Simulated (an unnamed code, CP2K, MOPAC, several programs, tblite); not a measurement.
Al3InBi4 (ordering on zincblende) from semi-empirical methods to plane-wave DFT

Al3InBi4 as one 8-atom ordering (P-43m) on the zincblende lattice, relaxed with r2SCAN in the unnamed code, was computed with several methods. Space group P-43m (No. 215), cubic; conventional cell a = 6.466 Å, 33.78 Å³ an atom. Al is surrounded by 4 Bi at 2.77 Å; Bi is surrounded by 3 Al at 2.77 Å and 1 In at 2.89 Å; In is surrounded by 4 Bi at 2.89 Å. Note: simulated data, non-magnetic, for a generated structure that need not be the stable one.

```
Al Bi In
1.0
     6.46550    0.00000    0.00000
     0.00000    6.46550    0.00000
     0.00000    0.00000    6.46550
Al Bi In
3 4 1
Cartesian
  3.2328 0.0000 0.0000
  0.0000 3.2328 0.0000
  0.0000 0.0000 3.2328
  4.9009 1.5646 1.5646
  1.5646 4.9009 1.5646
  1.5646 1.5646 4.9009
  4.9009 4.9009 4.9009
  3.2328 3.2328 3.2328
```

Gaps and times are for a single point on this cell; volume and bulk modulus come from each method's own relaxation or energy curve at fixed shape, which is too stiff where a cell has free coordinates or axes. Times are rough, from shared hosts (Arm Neoverse V1), and each method has its own mesh and cell size. A double dagger marks a value from a curve with shape and coordinates held. PM6 (MOPAC) and PM7 (MOPAC): levels, charges or heat of formation failed a check of plausibility, so no values are given. PM6 (MOPAC), PM7 (MOPAC), GFN2-xTB (tblite) treat a cluster of cells at its zone centre, which samples few k points: where these miss a band edge, the gap comes out too large for that reason alone. Gaps from k meshes are read at a limited set of points (mesh, symmetry points, PBE's band edges), so each method's own least gap may be somewhat smaller. xTB and the PM methods were fitted mostly to molecules, and can miss a solid's gap by electronvolts. Minimal bases can be far off for gaps. d marks a direct gap, i an indirect one (no mark: not told apart), a dash a value that wasn't computed or didn't pass its checks.

```tsv
method	kind	gap (eV)	own volume (Å³/atom)	bulk modulus (GPa)	atoms computed	processor time
light PBE (260 eV, its own mesh)	light plane-wave	0	–	–	8	4.2 s
GFN2-xTB (tblite)	tight binding	0	–	–	64	–
PM6 (MOPAC)	semi-empirical	–	–	–	64	–
PBE/SZV (CP2K)	small basis	0	35.48‡	40‡	8	–
PBE	semilocal	0	34.89	36‡	8	17 s
PM7 (MOPAC)	semi-empirical	–	–	–	64	–
r2SCAN	semilocal	0	33.78	42‡	8	32 s
PBE/DZVP (CP2K)	small basis	0	34.94‡	37‡	8	–
```

Volumes against r2SCAN's: PBE +3.3 %.

Runs without a result: GFN1-xTB (tblite) (single point).

With PBE and r2SCAN the bands overlap or touch, or nearly. Semilocal functionals can close a real gap, so this doesn't show a metal; small gaps of other methods may in turn close between the points read or with spin-orbit coupling, and the solid may be a semimetal.

Spin-orbit coupling is left out; in compounds of Pb, Bi, Tl or Hg it can lower a gap by up to about 1 eV, split its edges or invert the bands.
